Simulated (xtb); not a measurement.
**C3H7ClSi (SMILES C/C=C\[SiH2]Cl) at GFN0-xTB**

What is the vertical singlet–triplet gap of C3H7ClSi at GFN0-xTB? 

The calculation is run with xtb 6.7.1.

11 further runs of the same task are left out: 11 set aside as unsound or not needed.

## Step 1: The system as given

C3H7ClSi: 12 atoms, total charge 0, spin state singlet. SMILES: `C/C=C\[SiH2]Cl`. Geometry: relaxed at GFN2-xTB. This is one conformer, not always the lowest.

Bond lengths: C1–C2 1.495 Å, C2–C3 1.329 Å, C3–Si4 1.880 Å, Si4–Cl5 2.028 Å, C1–H6 1.087 Å, C1–H7 1.089 Å, C1–H8 1.089 Å, C2–H9 1.084 Å, C3–H10 1.083 Å, Si4–H11 1.463 Å, Si4–H12 1.462 Å. Some angles: C1–C2–C3 124.4°, C2–C3–Si4 125.8°, C3–Si4–Cl5 109.7°, C1–C2–H9 115.7°, C3–C2–H9 119.9°, C2–C1–H6 111.2°, C2–C1–H7 110.6°, C2–C1–H8 110.2°, C2–C3–H10 117.6°, Si4–C3–H10 116.6°.

## Step 2: Energy and forces at GFN0-xTB

xtb.inp reads:

```
$chrg 0
$spin 0
$end
```

input.xyz reads:

```xyz
12

C     -0.96546     0.43246     1.23982
C      0.51495     0.43549     1.03380
C      1.12210    -0.01268    -0.06067
Si     0.27131    -0.73185    -1.57458
Cl    -0.84971     0.69943    -2.47340
H     -1.22640     0.80902     2.22505
H     -1.36428    -0.57577     1.13388
H     -1.45146     1.05536     0.48986
H      1.10199     0.84280     1.84869
H      2.20298     0.04211    -0.09236
H     -0.63483    -1.82791    -1.23080
H      1.27881    -1.16847    -2.53930
```

Command:

```console
xtb input.xyz --input xtb.inp --gfn 0 --grad --parallel 1 > out.txt 2> xtb.err
```

The log of the run:

```text
* xtb version 6.7.1
[...]
          :  # basis functions                  46          :
[...]
          :  # electrons                        30          :
[...]
 Zeroth order Hamiltonian       ...        0 min,  0.001 sec ( 10.673%)
[...]
         ::                     SUMMARY                     ::
         :::::::::::::::::::::::::::::::::::::::::::::::::::::
         :: total energy             -16.358421202968 Eh    ::
         :: gradient norm              0.016923845506 Eh/a0 ::
         :: HOMO-LUMO gap              4.241713712921 eV    ::
         ::.................................................::
         :: H0 energy                -16.490508412842 Eh    ::
         :: repulsion energy           0.206895084521 Eh    ::
         :: electrostat energy        -0.071186526159 Eh    ::
         :: -> Gsolv                   0.000000000000 Eh    ::
         ::    -> Gsasa                0.000000000000 Eh    ::
         ::    -> Gshift               0.000000000000 Eh    ::
         :: dispersion energy         -0.003621348488 Eh    ::
         :: short-range corr.          0.000000000000 Eh    ::
         :: add. restraining           0.000000000000 Eh    ::
         :: total charge              -0.000000000000 e     ::
         :::::::::::::::::::::::::::::::::::::::::::::::::::::
[...]
        15        2.0000           -0.4347495             -11.8301 (HOMO)
        16                         -0.2788694              -7.5884 (LUMO)
[...]
     #   Z          covCN         q      C6AA      α(0)
     1   6 C        3.755    -0.342    31.058     8.042
     2   6 C        2.898    -0.011    29.823     8.926
     3   6 C        2.788    -0.373    40.918    10.445
     4  14 Si       3.533     0.550   137.552    21.831
     5  17 Cl       0.804    -0.316   107.100    15.819
     6   1 H        0.925     0.121     1.602     1.979
     7   1 H        0.925     0.129     1.541     1.941
     8   1 H        0.925     0.149     1.396     1.848
     9   1 H        0.925     0.097     1.816     2.107
    10   1 H        0.925     0.155     1.357     1.821
    11   1 H        0.918    -0.080     4.918     3.468
    12   1 H        0.919    -0.081     4.928     3.472
[...]
     #   Z sym  total        # sym  WBO       # sym  WBO       # sym  WBO
 ---------------------------------------------------------------------------
     1   6 C    3.979 --     2 C    1.033     6 H    0.984     7 H    0.963
                             8 H    0.961
     2   6 C    3.976 --     3 C    1.912     1 C    1.033     9 H    0.967
     3   6 C    3.897 --     2 C    1.912    10 H    0.957     4 Si   0.946
     4  14 Si   3.944 --     5 Cl   1.101     3 C    0.946    11 H    0.888
                            12 H    0.886
     5  17 Cl   1.162 --     4 Si   1.101
     6   1 H    0.983 --     1 C    0.984
     7   1 H    0.984 --     1 C    0.963
     8   1 H    0.987 --     1 C    0.961
     9   1 H    0.987 --     2 C    0.967
    10   1 H    0.993 --     3 C    0.957
    11   1 H    0.920 --     4 Si   0.888
[...]
          | TOTAL ENERGY              -16.358421202968 Eh   |
          | GRADIENT NORM               0.016923845506 Eh/α |
          | HOMO-LUMO GAP               4.241713712921 eV   |
           -------------------------------------------------
[...]
```

Standard error:

```text
normal termination of xtb
```

Run time: 0.055 s. Hardware: 1 thread of Intel Xeon Platinum 8488C (Sapphire Rapids), shared host.

## Step 3: The triplet, same level

.CHRG reads:

```
0
```

.UHF reads:

```
2
```

coord reads:

```
$coord angs
    -0.9654600     0.4324600     1.2398200  C
     0.5149500     0.4354900     1.0338000  C
     1.1221000    -0.0126800    -0.0606700  C
     0.2713100    -0.7318500    -1.5745800  Si
    -0.8497100     0.6994300    -2.4734000  Cl
    -1.2264000     0.8090200     2.2250500  H
    -1.3642800    -0.5757700     1.1338800  H
    -1.4514600     1.0553600     0.4898600  H
     1.1019900     0.8428000     1.8486900  H
     2.2029800     0.0421100    -0.0923600  H
    -0.6348300    -1.8279100    -1.2308000  H
     1.2788100    -1.1684700    -2.5393000  H
$end
```

Command:

```console
xtb coord --grad --gfn0 --parallel 1 | tee run.log
```

The log of the run (excerpt; [...] marks lines left out):

```text
* xtb version 6.7.1
[...]
[WARNING] Please study the warnings concerning your input carefully
-1- prog_main_parseArguments: The use of '--gfn0' is discouraged, please use '--gfn 0' next time
########################################################################
[...]
          :  # basis functions                  46          :
[...]
          :  # electrons                        30          :
[...]
 Zeroth order Hamiltonian       ...        0 min,  0.000 sec (  9.832%)
[...]
         ::                     SUMMARY                     ::
         :::::::::::::::::::::::::::::::::::::::::::::::::::::
         :: total energy             -16.202605768603 Eh    ::
         :: gradient norm              0.116221380798 Eh/a0 ::
         :: HOMO-LUMO gap              1.596132920764 eV    ::
         ::.................................................::
         :: H0 energy                -16.334692978477 Eh    ::
         :: repulsion energy           0.206895084521 Eh    ::
         :: electrostat energy        -0.071186526159 Eh    ::
         :: -> Gsolv                   0.000000000000 Eh    ::
         ::    -> Gsasa                0.000000000000 Eh    ::
         ::    -> Gshift               0.000000000000 Eh    ::
         :: dispersion energy         -0.003621348488 Eh    ::
         :: short-range corr.          0.000000000000 Eh    ::
         :: add. restraining           0.000000000000 Eh    ::
         :: total charge              -0.000000000000 e     ::
         :::::::::::::::::::::::::::::::::::::::::::::::::::::
[...]
        16        1.0000           -0.2788694              -7.5884 (HOMO)
        17                         -0.2202126              -5.9923 (LUMO)
[...]
          | TOTAL ENERGY              -16.202605768603 Eh   |
          | GRADIENT NORM               0.116221380798 Eh/α |
          | HOMO-LUMO GAP               1.596132920764 eV   |
           -------------------------------------------------
[...]
```

Standard error:

```text
normal termination of xtb
```

It took 0.043 s on 1 thread of Intel Xeon Platinum 8488C (Sapphire Rapids), shared host.

## Step 4: Results

At GFN0-xTB:

| quantity | value |
| --- | --- |
| singlet: total energy | -16.35842 Eh |
| singlet: dipole moment | 1.47 D |
| singlet: HOMO energy | -11.83 eV |
| singlet: LUMO energy | -7.59 eV |
| singlet: HOMO–LUMO gap | 4.24 eV |
| singlet: dispersion energy | -9.51 kJ/mol |
| singlet: largest force on an atom | 0.587 eV/Å |
| singlet: mean polarisability (D4 model) | 81.7 bohr³ |
| triplet: total energy | -16.20261 Eh |
| triplet: dipole moment | 1.83 D |
| triplet: HOMO energy (partly filled) | -7.59 eV |
| triplet: LUMO energy | -5.99 eV |
| triplet: dispersion energy | -9.51 kJ/mol |
| triplet: largest force on an atom | 4.181 eV/Å |
| triplet: mean polarisability (D4 model) | 81.7 bohr³ |
| vertical energy of the triplet above the singlet | 4.240 eV |

What this shows: The method runs without spin polarisation, so open shells lack the exchange term that lowers high spin: such gaps come out too high and can have the wrong sign. The largest force (singlet) is 0.59 eV/Å: the shape isn't a stationary point for this species at this level. At this shape the triplet lies 4.24 eV (98 kcal/mol) above the singlet.
